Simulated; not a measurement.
# Ga2TeO3: a trial structure relaxed, part 3 of 4

The task: take a trial cell of Ga2TeO3 to zero force and stress.

DFT PBE, scalar-relativistic, plane waves, PAW.

## Step 5: Full relaxation

The end of the coarse run is made exact in the group found at a tolerance of 0.06 Å and reduced to its primitive cell.

File input.yaml:

```yaml
crystal:
  lattice:
    - [3.5991374028, 0.0, 0.0]
    - [0.0, 3.5991374028, 0.0]
    - [0.0, 0.0, 6.7047110935]
  atoms:
    - { symbol: Ga, position: [0.0, 0.5, 0.1368983335] }
    - { symbol: Ga, position: [0.5, 0.0, 0.8631016665] }
    - { symbol: Te, position: [0.0, 0.0, 0.5] }
    - { symbol: O, position: [0.5, 0.5, 0.0] }
    - { symbol: O, position: [0.0, 0.0, 0.0] }
    - { symbol: O, position: [0.5, 0.5, 0.5] }
basis:
  ecutwfc: 420
kpoints:
  mp_grid: { grid: [10, 10, 6] }
hamiltonian:
  xc: pbe
scf:
  occupations: { method: gaussian, width: 0.1 }
output:
  forces: true
  stress: true
  eigenvalues: true
  write_density: true
  write_potential: true
  elf: true
  volumetric_format: npy
relax:
  adjacent_minimum: "off"
  f_tol: 0.01
  max_steps: 80
  cell: { stress_tol: 0.05 }
```

On the command line:

```sh
> dft run input.yaml --threads 1 --pin off --max-ram 2560MiB --backend cpu --events-out ev --progress --plain --runs-dir out
```

Output:

```text
Warning: RAYON_NUM_THREADS=1 ignored (pool sized by the plan → 1); use --threads N
Engine: dft, x86_64-unknown-linux-gnu
Pseudopotentials: kind: paw
Pseudopotential: Ga, paw, valence charge 13, recommended cutoff 420 eV (normal), Ga.paw
Pseudopotential: Te, paw, valence charge 16, recommended cutoff 420 eV (normal), Te.paw
Pseudopotential: O, paw, valence charge 6, recommended cutoff 420 eV (normal), O.paw
Functional definition: PBE
  parameter kappa = 0.804
  parameter beta = 0.06672455060314922
  exchange = pbe_x(kappa = kappa, mu = beta*pi^2/3)
  correlation = pbe_c(beta = beta)
Crystal: 6 atoms, lattice volume = 86.851 Å³
Basis set: ecut = 420 eV, 1663 PW (Γ), exchange–correlation on 50×50×90 points (8 copies of the dense FFT grid, shifted against one another)
Bands: 36, of which v1, the nominal top of the filled ones, is band 30 counted from 1 (29 counted from 0)
Symmetry: 8 space group operations
Space group: P-4m2 (ITA 115), of the structure as read, at distance tolerance 4.4e-5 Å
k-points: 84 of 600 (time reversal used)
Non-local potential: Ga, projectors of the file, l = 0: 2, l = 1: 2, l = 2: 3, l = 3: 1
Non-local potential: Te, projectors of the file, l = 0: 2, l = 1: 2, l = 2: 2, l = 3: 2
Non-local potential: O, projectors of the file, l = 0: 2, l = 1: 2, l = 2: 1
PAW form: soft (Blöchl's): semilocal exchange-correlation on the pseudo side does not see the compensation charge
PAW one-centre angular grid: Ga, 590 points (default); XC on 64 Gauss nodes
PAW one-centre angular grid: Te, 590 points (default); XC on 64 Gauss nodes
PAW one-centre angular grid: O, 110 points (default); XC on 64 Gauss nodes
Initial density: superposition of atomic densities (neutral atoms: chi_scale 0, normalization atom), corrected by the library's trained network
Initial wavefunctions: pseudopotential atomic-orbital guess
Functional: x = pbe(κ = 0.804, μ = 0.2195149727645171), c = pbe(β = 0.06672455060314922)
SCF iter   1: F=—  HF=-16245.918738 eV  |F-HF|=—  |Δ(HF+E_count)|=         —  Δρ=7.81e-3  dr2=1.22e-1  ethr=1.77e-3  ⟨swp⟩=6.2  Hψ=13327  notcnv=0
preconditioner: auto → LDOS  [metal: Δε(μ)=0.053 eV  Ē_g=14.392 eV  σ=0.100 eV  W_gap=0.28  n_scr=28 (ndim 8)  ℏωp=28.2 eV  f_vac=0.043  D(μ)=0.47/eV (n_scr^D=2)  β→1.0]
SCF iter   2: F=—  HF=-16245.966046 eV  |F-HF|=—  |Δ(HF+E_count)|=   4.73e-2  Δρ=1.49e-2  dr2=3.47e-1  ethr=2.03e-4  ⟨swp⟩=3.0  Hψ=6307  notcnv=0  defer=108  recentre
preconditioner: auto → Kerker (q_TF=auto, 2.565 Å⁻¹)  [metal: Δε(μ)=0.115 eV  Ē_g=14.195 eV  σ=0.100 eV  W_gap=0.50  n_scr=28 (ndim 8)  ℏωp=28.2 eV  f_vac=0.047  D(μ)=0.38/eV (n_scr^D=0)  β→0.5]
SCF iter   3: F=—  HF=-16245.892675 eV  |F-HF|=—  |Δ(HF+E_count)|=   7.34e-2  Δρ=1.35e-3  dr2=1.86e-3  ethr=2.03e-4  ⟨swp⟩=2.5  Hψ=5286  notcnv=0  defer=108
SCF iter   4: F=—  HF=-16245.892772 eV  |F-HF|=—  |Δ(HF+E_count)|=   9.66e-5  Δρ=5.79e-4  dr2=4.17e-4  ethr=3.11e-6  ⟨swp⟩=2.0  Hψ=4294  notcnv=0  defer=99
SCF iter   5: F=—  HF=-16245.892839 eV  |F-HF|=—  |Δ(HF+E_count)|=   6.76e-5  Δρ=2.76e-4  dr2=1.28e-4  ethr=6.94e-7  ⟨swp⟩=2.9  Hψ=5314  notcnv=0  defer=99
SCF iter   6: F=—  HF=-16245.892858 eV  |F-HF|=—  |Δ(HF+E_count)|=   1.87e-5  Δρ=1.24e-4  dr2=2.34e-5  ethr=2.14e-7  ⟨swp⟩=2.0  Hψ=3711  notcnv=0  defer=99
SCF iter   7: F=—  HF=-16245.892898 eV  |F-HF|=—  |Δ(HF+E_count)|=   3.93e-5  Δρ=6.91e-5  dr2=1.06e-5  ethr=3.90e-8  ⟨swp⟩=2.0  Hψ=5458  notcnv=0  defer=98
SCF iter   8: F=—  HF=-16245.892896 eV  |F-HF|=—  |Δ(HF+E_count)|=   1.09e-6  Δρ=3.26e-5  dr2=1.38e-6  ethr=1.77e-8  ⟨swp⟩=2.2  Hψ=4707  notcnv=0  defer=98
SCF iter   9: F=—  HF=-16245.892897 eV  |F-HF|=—  |Δ(HF+E_count)|=   3.22e-7  Δρ=2.18e-5  dr2=3.46e-7  ethr=2.30e-9  ⟨swp⟩=2.0  Hψ=5447  notcnv=0  defer=98
SCF iter  10: F=—  HF=-16245.892897 eV  |F-HF|=—  |Δ(HF+E_count)|=   3.99e-8  Δρ=1.14e-5  dr2=1.58e-7  ethr=1.67e-10  ⟨swp⟩=14.4  Hψ=22710  notcnv=0
SCF iter  11: F=-16245.892897 eV  HF=-16245.892897 eV  |F-HF|=7.82e-9  |Δ(HF+E_count)|=   2.18e-8  Δρ=3.13e-6  dr2=8.42e-9  ethr=1.67e-10  ⟨swp⟩=8.6  Hψ=18896  notcnv=0
SCF 1 converged in 11 iterations: F = -16245.892897 eV  dr2 = 8.42e-9
relax step   1: F+E_penalty+E_count = -16245.89289677 eV  Δ(F+E_penalty+E_count) = +0.000e0 eV  max|allowed force component| = 5.294e-2 eV/Å  Δτ_max = 0.0000 Å  P = -0.439 GPa  Ω = 86.851 Å³  (11 SCF iters, dr2 threshold 1.00e-7 eV, accepted)
Crystal: 6 atoms, lattice volume = 85.726 Å³
Basis set: ecut = 420 eV, 1655 PW (Γ), exchange–correlation on 50×50×90 points (8 copies of the dense FFT grid, shifted against one another)
Initial density: handed on by an earlier stage of this run
Initial wavefunctions: those handed on with the density
iter 1 solved again at ethr=4.68e-6 eV; its pass at ethr=3.10e-3 eV (dr2=2.81e-3 eV) is discarded
SCF iter   1: F=—  HF=-16245.896225 eV  |F-HF|=—  |Δ(HF+E_count)|=         —  Δρ=2.70e-3  dr2=2.79e-3  ethr=4.68e-6  ⟨swp⟩=1.2  Hψ=14126  notcnv=0
preconditioner: auto → LDOS  [insulator: Δε(μ)=0.166 eV  Ē_g=14.370 eV  σ=0.100 eV  W_gap=0.51  n_scr=20 (ndim 8)  ℏωp=28.4 eV  f_vac=0.045  D(μ)=0.53/eV (n_scr^D=2)  ε∞_Penn≈4.9  β→1.0]
SCF iter   2: F=—  HF=-16245.896202 eV  |F-HF|=—  |Δ(HF+E_count)|=   2.33e-5  Δρ=1.93e-3  dr2=3.32e-3  ethr=4.65e-6  ⟨swp⟩=2.0  Hψ=5210  notcnv=0
SCF iter   3: F=—  HF=-16245.895633 eV  |F-HF|=—  |Δ(HF+E_count)|=   5.69e-4  Δρ=7.88e-4  dr2=5.70e-4  ethr=4.65e-6  ⟨swp⟩=2.0  Hψ=5084  notcnv=0
SCF iter   4: F=—  HF=-16245.895538 eV  |F-HF|=—  |Δ(HF+E_count)|=   9.48e-5  Δρ=1.09e-4  dr2=7.97e-6  ethr=9.50e-7  ⟨swp⟩=2.0  Hψ=3748  notcnv=0
SCF iter   5: F=—  HF=-16245.895563 eV  |F-HF|=—  |Δ(HF+E_count)|=   2.45e-5  Δρ=6.42e-5  dr2=3.15e-6  ethr=1.33e-8  ⟨swp⟩=2.0  Hψ=5050  notcnv=0
SCF iter   6: F=-16245.895561 eV  HF=-16245.895562 eV  |F-HF|=2.00e-7  |Δ(HF+E_count)|=   8.77e-7  Δρ=1.96e-5  dr2=2.78e-7  ethr=8.09e-10  ⟨swp⟩=8.4  Hψ=23773  notcnv=0
SCF 2 converged in 6 iterations: F = -16245.895561 eV  dr2 = 2.78e-7
relax step   2: F+E_penalty+E_count = -16245.89556142 eV  Δ(F+E_penalty+E_count) = -2.665e-3 eV  max|allowed force component| = 6.989e-2 eV/Å  Δτ_max = 0.0139 Å  P = +0.532 GPa  Ω = 85.726 Å³  energy of the carried Pulay correction = +3.435e-3 eV  (6 SCF iters, dr2 threshold 4.86e-7 eV, rejected (line search))
Crystal: 6 atoms, lattice volume = 86.375 Å³
iter 1 solved again at ethr=1.60e-6 eV; its pass at ethr=3.10e-3 eV (dr2=9.58e-4 eV) is discarded
SCF iter   1: F=—  HF=-16245.895536 eV  |F-HF|=—  |Δ(HF+E_count)|=         —  Δρ=1.54e-3  dr2=9.30e-4  ethr=1.60e-6  ⟨swp⟩=2.0  Hψ=13888  notcnv=0
preconditioner: auto → LDOS  [insulator: Δε(μ)=0.184 eV  Ē_g=14.334 eV  σ=0.100 eV  W_gap=0.58  n_scr=28 (ndim 8)  ℏωp=28.3 eV  f_vac=0.047  D(μ)=0.54/eV (n_scr^D=2)  ε∞_Penn≈4.9  β→1.0]
SCF iter   2: F=—  HF=-16245.895527 eV  |F-HF|=—  |Δ(HF+E_count)|=   8.54e-6  Δρ=1.11e-3  dr2=1.08e-3  ethr=1.55e-6  ⟨swp⟩=2.0  Hψ=5122  notcnv=0
SCF iter   3: F=—  HF=-16245.895342 eV  |F-HF|=—  |Δ(HF+E_count)|=   1.86e-4  Δρ=4.33e-4  dr2=1.70e-4  ethr=1.55e-6  ⟨swp⟩=2.0  Hψ=5080  notcnv=0
SCF iter   4: F=—  HF=-16245.895314 eV  |F-HF|=—  |Δ(HF+E_count)|=   2.76e-5  Δρ=5.76e-5  dr2=2.23e-6  ethr=2.84e-7  ⟨swp⟩=2.0  Hψ=3752  notcnv=0
SCF iter   5: F=—  HF=-16245.895341 eV  |F-HF|=—  |Δ(HF+E_count)|=   2.69e-5  Δρ=4.35e-5  dr2=1.51e-6  ethr=3.72e-9  ⟨swp⟩=2.0  Hψ=5103  notcnv=0
SCF iter   6: F=—  HF=-16245.895341 eV  |F-HF|=—  |Δ(HF+E_count)|=   3.61e-7  Δρ=1.01e-5  dr2=7.40e-8  ethr=2.52e-9  ⟨swp⟩=2.1  Hψ=4829  notcnv=0
SCF iter   7: F=—  HF=-16245.895341 eV  |F-HF|=—  |Δ(HF+E_count)|=   1.47e-9  Δρ=3.74e-6  dr2=1.02e-8  ethr=1.23e-10  ⟨swp⟩=2.0  Hψ=4940  notcnv=0
SCF iter   8: F=—  HF=-16245.895341 eV  |F-HF|=—  |Δ(HF+E_count)|=  8.00e-11  Δρ=8.27e-7  dr2=3.73e-10  ethr=1.70e-11  ⟨swp⟩=2.5  Hψ=4935  notcnv=0
SCF iter   9: F=-16245.895341 eV  HF=-16245.895341 eV  |F-HF|=2.00e-11  |Δ(HF+E_count)|=  2.80e-10  Δρ=2.54e-7  dr2=3.82e-11  ethr=1.00e-12  ⟨swp⟩=6.8  Hψ=15201  notcnv=0
SCF 3 converged in 9 iterations: F = -16245.895341 eV  dr2 = 3.82e-11
relax step   3: F+E_penalty+E_count = -16245.89534077 eV  Δ(F+E_penalty+E_count) = -2.444e-3 eV  max|allowed force component| = 2.314e-3 eV/Å  Δτ_max = 0.0060 Å  P = -0.028 GPa  Ω = 86.375 Å³  energy of the carried Pulay correction = +1.448e-3 eV  (9 SCF iters, accepted)
Initial wavefunctions: pseudopotential atomic-orbital guess (no wavefunctions were taken with the density)
iter 1 solved again at ethr=4.69e-8 eV; its pass at ethr=3.10e-3 eV (dr2=2.81e-5 eV) is discarded
SCF iter   1: F=—  HF=-16245.893962 eV  |F-HF|=—  |Δ(HF+E_count)|=         —  Δρ=4.03e-5  dr2=2.24e-7  ethr=4.69e-8  ⟨swp⟩=3.2  Hψ=20571  notcnv=0
preconditioner: auto → LDOS  [insulator: Δε(μ)=0.185 eV  Ē_g=14.337 eV  σ=0.100 eV  W_gap=0.58  n_scr=28 (ndim 8)  ℏωp=28.3 eV  f_vac=0.047  D(μ)=0.54/eV (n_scr^D=2)  ε∞_Penn≈4.9  β→1.0]
SCF iter   2: F=—  HF=-16245.893989 eV  |F-HF|=—  |Δ(HF+E_count)|=   2.70e-5  Δρ=2.59e-5  dr2=4.65e-7  ethr=3.73e-10  ⟨swp⟩=2.0  Hψ=5547  notcnv=0
SCF iter   3: F=—  HF=-16245.893989 eV  |F-HF|=—  |Δ(HF+E_count)|=   7.60e-8  Δρ=1.47e-5  dr2=1.82e-7  ethr=3.73e-10  ⟨swp⟩=2.0  Hψ=5128  notcnv=0
SCF iter   4: F=—  HF=-16245.893989 eV  |F-HF|=—  |Δ(HF+E_count)|=   3.90e-8  Δρ=5.31e-6  dr2=2.33e-8  ethr=3.03e-10  ⟨swp⟩=2.0  Hψ=3660  notcnv=0
SCF iter   5: F=—  HF=-16245.893989 eV  |F-HF|=—  |Δ(HF+E_count)|=   5.46e-9  Δρ=9.51e-7  dr2=7.49e-10  ethr=3.89e-11  ⟨swp⟩=2.1  Hψ=4023  notcnv=0
SCF iter   6: F=-16245.893989 eV  HF=-16245.893989 eV  |F-HF|=3.64e-11  |Δ(HF+E_count)|=  1.60e-10  Δρ=2.25e-7  dr2=4.96e-11  ethr=1.00e-12  ⟨swp⟩=5.8  Hψ=18288  notcnv=0
SCF 4 converged in 6 iterations: F = -16245.893989 eV  dr2 = 4.96e-11
relax step   4: F+E_penalty+E_count = -16245.89398850 eV  Δ(F+E_penalty+E_count) = +1.352e-3 eV  max|allowed force component| = 2.300e-3 eV/Å  Δτ_max = 0.0000 Å  P = -0.054 GPa  Ω = 86.375 Å³  stress off target by 5.51e-2 GPa  SCF on the basis re-selected at this cell (its energy is not comparable with the rows above)  (6 SCF iters)
basis re-selected at this cell: Δ(F+E_penalty+E_count) = +1.352e-3 eV, ΔP = -0.026 GPa vs the last step (what re-selecting the basis moved, of the pressure what is left beyond the Pulay correction that the steps carried, after the strain that the cell walked since its last selection, with what the two solves' SCF thresholds leave and, on support functions, any second-order correction that the steps lacked; it is no measure of the basis error at this ecutwfc). This SCF's stress stands 5.51e-2 GPa from its target on what of the cell is left free (relax.cell.stress_tol is 5.00e-2 GPa) and its largest allowed force component is 2.30e-3 eV/Å (relax.f_tol is 1.00e-2 eV/Å): not within both, so this SCF does not close the relaxation
Crystal: 6 atoms, lattice volume = 86.337 Å³
iter 1 solved again at ethr=3.96e-9 eV; its pass at ethr=3.10e-3 eV (dr2=2.38e-6 eV) is discarded
SCF iter   1: F=—  HF=-16245.894082 eV  |F-HF|=—  |Δ(HF+E_count)|=         —  Δρ=6.97e-5  dr2=2.27e-6  ethr=3.96e-9  ⟨swp⟩=2.0  Hψ=13534  notcnv=0
preconditioner: auto → LDOS  [insulator: Δε(μ)=0.184 eV  Ē_g=14.339 eV  σ=0.100 eV  W_gap=0.58  n_scr=20 (ndim 8)  ℏωp=28.3 eV  f_vac=0.047  D(μ)=0.54/eV (n_scr^D=2)  ε∞_Penn≈4.9  β→1.0]
SCF iter   2: F=—  HF=-16245.894111 eV  |F-HF|=—  |Δ(HF+E_count)|=   2.90e-5  Δρ=6.44e-5  dr2=3.57e-6  ethr=3.79e-9  ⟨swp⟩=2.0  Hψ=5129  notcnv=0
SCF iter   3: F=—  HF=-16245.894110 eV  |F-HF|=—  |Δ(HF+E_count)|=   5.90e-7  Δρ=2.81e-5  dr2=6.94e-7  ethr=3.79e-9  ⟨swp⟩=2.0  Hψ=5125  notcnv=0
SCF iter   4: F=—  HF=-16245.894110 eV  |F-HF|=—  |Δ(HF+E_count)|=   1.27e-7  Δρ=4.20e-6  dr2=1.19e-8  ethr=1.16e-9  ⟨swp⟩=2.0  Hψ=3740  notcnv=0
SCF iter   5: F=-16245.894110 eV  HF=-16245.894110 eV  |F-HF|=3.46e-9  |Δ(HF+E_count)|=   2.02e-9  Δρ=1.97e-6  dr2=2.82e-9  ethr=1.26e-11  ⟨swp⟩=7.6  Hψ=17455  notcnv=0
SCF 5 converged in 5 iterations: F = -16245.894110 eV  dr2 = 2.82e-9
relax step   5: F+E_penalty+E_count = -16245.89410983 eV  Δ(F+E_penalty+E_count) = -1.213e-4 eV  max|allowed force component| = 3.956e-3 eV/Å  Δτ_max = 0.0003 Å  P = -0.019 GPa  Ω = 86.337 Å³  energy of the carried Pulay correction = +1.151e-4 eV  (5 SCF iters, dr2 threshold 7.58e-9 eV, accepted)
iter 1 solved again at ethr=4.70e-8 eV; its pass at ethr=3.10e-3 eV (dr2=2.82e-5 eV) is discarded
SCF iter   1: F=—  HF=-16245.894000 eV  |F-HF|=—  |Δ(HF+E_count)|=         —  Δρ=3.55e-6  dr2=5.15e-9  ethr=4.70e-8  ⟨swp⟩=3.2  Hψ=20578  notcnv=0
SCF iter   2: F=—  HF=-16245.894028 eV  |F-HF|=—  |Δ(HF+E_count)|=   2.78e-5  Δρ=6.14e-6  dr2=3.04e-8  ethr=8.58e-12  ⟨swp⟩=3.1  Hψ=7558  notcnv=0
SCF iter   3: F=—  HF=-16245.894028 eV  |F-HF|=—  |Δ(HF+E_count)|=   5.93e-9  Δρ=1.63e-6  dr2=1.34e-9  ethr=8.58e-12  ⟨swp⟩=2.7  Hψ=5233  notcnv=0
SCF iter   4: F=—  HF=-16245.894028 eV  |F-HF|=—  |Δ(HF+E_count)|=  7.46e-11  Δρ=6.26e-7  dr2=1.55e-10  ethr=2.24e-12  ⟨swp⟩=2.2  Hψ=5106  notcnv=0
SCF iter   5: F=—  HF=-16245.894028 eV  |F-HF|=—  |Δ(HF+E_count)|=  6.00e-11  Δρ=4.02e-7  dr2=1.27e-10  ethr=1.00e-12  ⟨swp⟩=7.9  Hψ=16557  notcnv=0
SCF iter   6: F=-16245.894028 eV  HF=-16245.894028 eV  |F-HF|=1.09e-11  |Δ(HF+E_count)|=  3.46e-11  Δρ=8.94e-8  dr2=5.45e-12  ethr=1.00e-12  ⟨swp⟩=5.0  Hψ=14137  notcnv=0
SCF 6 converged in 6 iterations: F = -16245.894028 eV  dr2 = 5.45e-12
relax step   6: F+E_penalty+E_count = -16245.89402780 eV  Δ(F+E_penalty+E_count) = +8.202e-5 eV  max|allowed force component| = 3.941e-3 eV/Å  Δτ_max = 0.0000 Å  P = -0.020 GPa  Ω = 86.337 Å³  stress off target by 2.31e-2 GPa  SCF on the basis re-selected at this cell (its energy is not comparable with the rows above)  (6 SCF iters)
basis re-selected at this cell: Δ(F+E_penalty+E_count) = +8.202e-5 eV, ΔP = -0.001 GPa vs the last step (what re-selecting the basis moved, of the pressure what is left beyond the Pulay correction that the steps carried, after the strain that the cell walked since its last selection, with what the two solves' SCF thresholds leave and, on support functions, any second-order correction that the steps lacked; it is no measure of the basis error at this ecutwfc). This SCF's stress stands 2.31e-2 GPa from its target on what of the cell is left free (relax.cell.stress_tol is 5.00e-2 GPa) and its largest allowed force component is 3.94e-3 eV/Å (relax.f_tol is 1.00e-2 eV/Å): within both
SCF converged after 6 iterations
Free energy (F): -16245.894028 eV
Harris-Foulkes:  -16245.894028 eV  (|F-HF|=1.09e-11)
Internal energy: -16245.891335 eV  (E = F + TS)
E sigma→0 (E₀):  -16245.892681 eV
Entropy (-TS):   -0.002693 eV (-0.449 meV/atom)
Fermi energy:    10.080550 eV
--- Per-component energies (eV) ---
  E_band       = -313.867413
  E_kinetic    = 933.482518
  E_local      = -5921.649067  (includes V_loc(G=0)·N_el)
  E_nonlocal   = 693.395705
  E_hartree    = 2903.538499
  E_xc         = -479.943975
  E_vxc        = -497.973369  (∫ρ·V_xc dr)
  E_paw        = -9124.613758  (= ΣΔE_a)
  E_vpaw       = -1328.206815  (= ΣTr[D̂ρ^β])
  E_aug_tail   = 0.006727  (compensation charges beyond the density's cutoff)
  E_ewald      = -5250.107985
  E_smearing   = -0.002693  (= −TS)
  E_closure    = 0.000000  (closes the sum)
  Σ components = -16245.894028   (vs F -16245.894028, Δ=0.00e0)
--- Forces (eV/Å), atoms counted from 1 ---
  atom   1  Ga     0.00000000     0.00000000    -0.00394056
  atom   2  Ga     0.00000000     0.00000000     0.00394056
  atom   3  Te    -0.00000000    -0.00000000    -0.00000000
  atom   4  O      0.00000000     0.00000000     0.00000000
  atom   5  O     -0.00000000    -0.00000000    -0.00000000
  atom   6  O     -0.00000000    -0.00000000    -0.00000000
  max |Σ_I F_I| component: 2.69e-17 eV/Å
--- Stress (GPa, compression-positive) ---
       -0.023071       0.000000      -0.000000
        0.000000      -0.023071       0.000000
       -0.000000       0.000000      -0.014518
  P = ⅓ Tr σ = -0.0202 GPa (-0.202 kbar)
--- Band table (eV; the first three rows and the last of 84) ---
  k-point 0: bands = ["-28.1340", "-28.0973", "-27.9612", "-27.9612", "-27.9121", "-10.8074", "-8.8363", "-8.1642", "-5.2518", "-5.2518", "-5.1799", "-5.1504", "-5.0564", "-5.0564", "-5.0244", "-4.9920", "-4.9358", "-4.0807", "-1.0572", "1.5927", "3.4547", "3.4547", "5.6553", "5.6553", "6.1805", "6.7157", "7.0308", "7.0308", "8.2251", "9.3955", "12.0703", "12.4371", "12.4371", "14.8630", "15.3621", "15.6596"]
  k-point 1: bands = ["-28.1340", "-28.0974", "-27.9612", "-27.9612", "-27.9121", "-10.8059", "-8.8361", "-8.1678", "-5.2515", "-5.2515", "-5.1795", "-5.1510", "-5.0568", "-5.0568", "-5.0244", "-4.9932", "-4.9358", "-4.0804", "-1.1024", "1.8169", "3.4621", "3.4621", "5.5677", "5.6388", "5.6388", "6.7378", "7.0345", "7.0345", "8.5851", "9.6282", "12.0577", "12.4088", "12.4088", "14.6839", "14.8810", "15.8737"]
  k-point 2: bands = ["-28.1340", "-28.0974", "-27.9612", "-27.9612", "-27.9121", "-10.8029", "-8.8359", "-8.1752", "-5.2508", "-5.2508", "-5.1790", "-5.1521", "-5.0577", "-5.0577", "-5.0244", "-4.9956", "-4.9358", "-4.0798", "-1.1827", "2.4080", "3.4774", "3.4774", "4.5145", "5.6061", "5.6061", "6.7859", "7.0421", "7.0421", "8.7584", "10.4680", "11.9335", "12.3565", "12.3565", "14.1194", "14.4116", "16.4640"]
  k-point 83: bands = ["-28.1119", "-28.1075", "-27.9646", "-27.9646", "-27.9031", "-9.5610", "-9.5451", "-7.4416", "-5.0918", "-5.0918", "-5.0758", "-5.0758", "-5.0452", "-5.0322", "-5.0322", "-4.9982", "-4.7267", "-4.6952", "-0.8620", "0.9006", "0.9006", "3.2767", "3.2767", "4.9539", "5.0128", "7.2730", "7.6355", "7.9305", "7.9305", "9.6416", "9.6416", "12.6655", "12.6655", "15.4551", "15.7519", "15.7519"]
--- Relaxed structure (4 steps of the walk, 3 accepted, 2 SCFs on fresh bases) ---
  F+E_penalty+E_count = -16245.89402780 eV   max|allowed force component| = 3.941e-3 eV/Å   (the final SCF, on the basis selected at the relaxed cell)
  cell:  # Å, volume = 86.3374 Å³
    - [3.5953531724369796, -2.4456818712402286e-36, -5.947898310856236e-33]
    - [-2.4456818712402286e-36, 3.5953531724369796, 0.0]
    - [-1.1080138189996118e-32, 0.0, 6.6790680444031345]
  atoms:
    - { symbol: Ga, position: [2.47487800434107e-34, 0.49999999999999994, 0.13784691122668044] }
    - { symbol: Ga, position: [0.49999999999999994, 4.176194859519056e-53, 0.8621530887733196] }
    - { symbol: Te, position: [1.3177053158248399e-33, 0.0, 0.5] }
    - { symbol: O, position: [0.49999999999999994, 0.49999999999999994, -1.3475626284337633e-21] }
    - { symbol: O, position: [-1.2374390021705349e-33, 1.2868611478527792e-85, -1.3475626284337631e-21] }
    - { symbol: O, position: [0.49999999999999994, 0.49999999999999994, 0.5] }
```

Run time: 2.3 min. Hardware: 1 thread of AMD EPYC 7R43 (Zen 3), shared host; peak memory 0.54 GiB.

The steps of the relaxation:

| step | energy from step 1 (eV/cell) | largest force component (eV/Å) | pressure (GPa) | volume (Å³) |
| --- | --- | --- | --- | --- |
| 1 | 0.0000 | 0.0529 | -0.44 | 86.85 |
| 2 | -0.0027 | 0.0699 | 0.53 | 85.73 |
| 3 | -0.0024 | 0.0023 | -0.03 | 86.38 |
| 4 | -0.0011 | 0.0023 | -0.05 | 86.38 |
| 5 | -0.0012 | 0.0040 | -0.02 | 86.34 |
| 6 | -0.0011 | 0.0039 | -0.02 | 86.34 |

Step 1 is the start. Steps 4, 6 each repeat the geometry before them on a plane-wave basis chosen anew, so the energy can jump there without any move. Step 2 was tried and not accepted. The walk judges its steps with a correction for the finite basis (Pulay term) that this column leaves out, so accepted steps can climb here and lower ones be refused.

|  | before | after | change |
| --- | --- | --- | --- |
| a (Å) | 3.599 | 3.595 | -0.1 % |
| b (Å) | 3.599 | 3.595 | -0.1 % |
| c (Å) | 6.705 | 6.679 | -0.4 % |
| volume (Å³/atom) | 14.48 | 14.39 | -0.6 % |
| shortest distance (Å) | 2.020 | 2.020 | 0.0 % |
| space group (0.01 Å) | P-4m2 | P-4m2 | same |

The run keeps the 8 symmetry operations of the start, so it could not have lowered the symmetry.

Density in a lattice plane of the grid's cell (edges 3.60 and 6.68 Å, at 0.000 of the third edge), which holds Ga and Te and O.

Ten even steps from '0' (0.01 e/Å³) to '9' (47.99 e/Å³):
```
100000000000
000002520000
000004940000
000000200000
000000000000
000000000000
000000000000
000000000000
210000000001
320000000002
210000000001
000000000000
000000000000
000000000000
000000000000
000000000000
000000000000
000000000000
100000000000
110000000001
```
Columns run along the first of these edges and rows up along the second, over one cell in 12 and 20 even steps from the bottom left corner. Atoms in the plane (fractional): Ga at (0.50, 0.86), Te at (0.00, 0.50), O at (1.00, 1.00).

ELF in the same plane.

Values, 12 rows by 6 columns:
```
0.79 0.71 0.16 0.02 0.16 0.71
0.28 0.21 0.16 0.07 0.16 0.21
0.22 0.30 0.28 0.22 0.28 0.30
0.65 0.67 0.48 0.38 0.48 0.67
0.21 0.47 0.46 0.14 0.46 0.47
0.03 0.23 0.39 0.09 0.39 0.23
0.21 0.47 0.41 0.07 0.41 0.47
0.65 0.64 0.27 0.04 0.27 0.64
0.22 0.16 0.05 0.01 0.05 0.16
0.28 0.16 0.03 0.01 0.03 0.16
0.79 0.71 0.11 0.04 0.11 0.71
0.23 0.82 0.16 0.18 0.16 0.82
```
Columns run along the first of these edges and rows up along the second, over one cell in 6 and 12 even steps from the bottom left corner. Atoms in the plane (fractional): Ga at (0.50, 0.86), Te at (0.00, 0.50), O at (1.00, 1.00).

Both are smooth fields of the valence electrons: close to the nuclei they are not physical.

Maxima of ELF outside the ion cores: 0.87 in the shell around O, 0.6 Å from O; 0.69 on the Te–Ga line, 1.2 Å from Te.

[end of part 3 of 4]
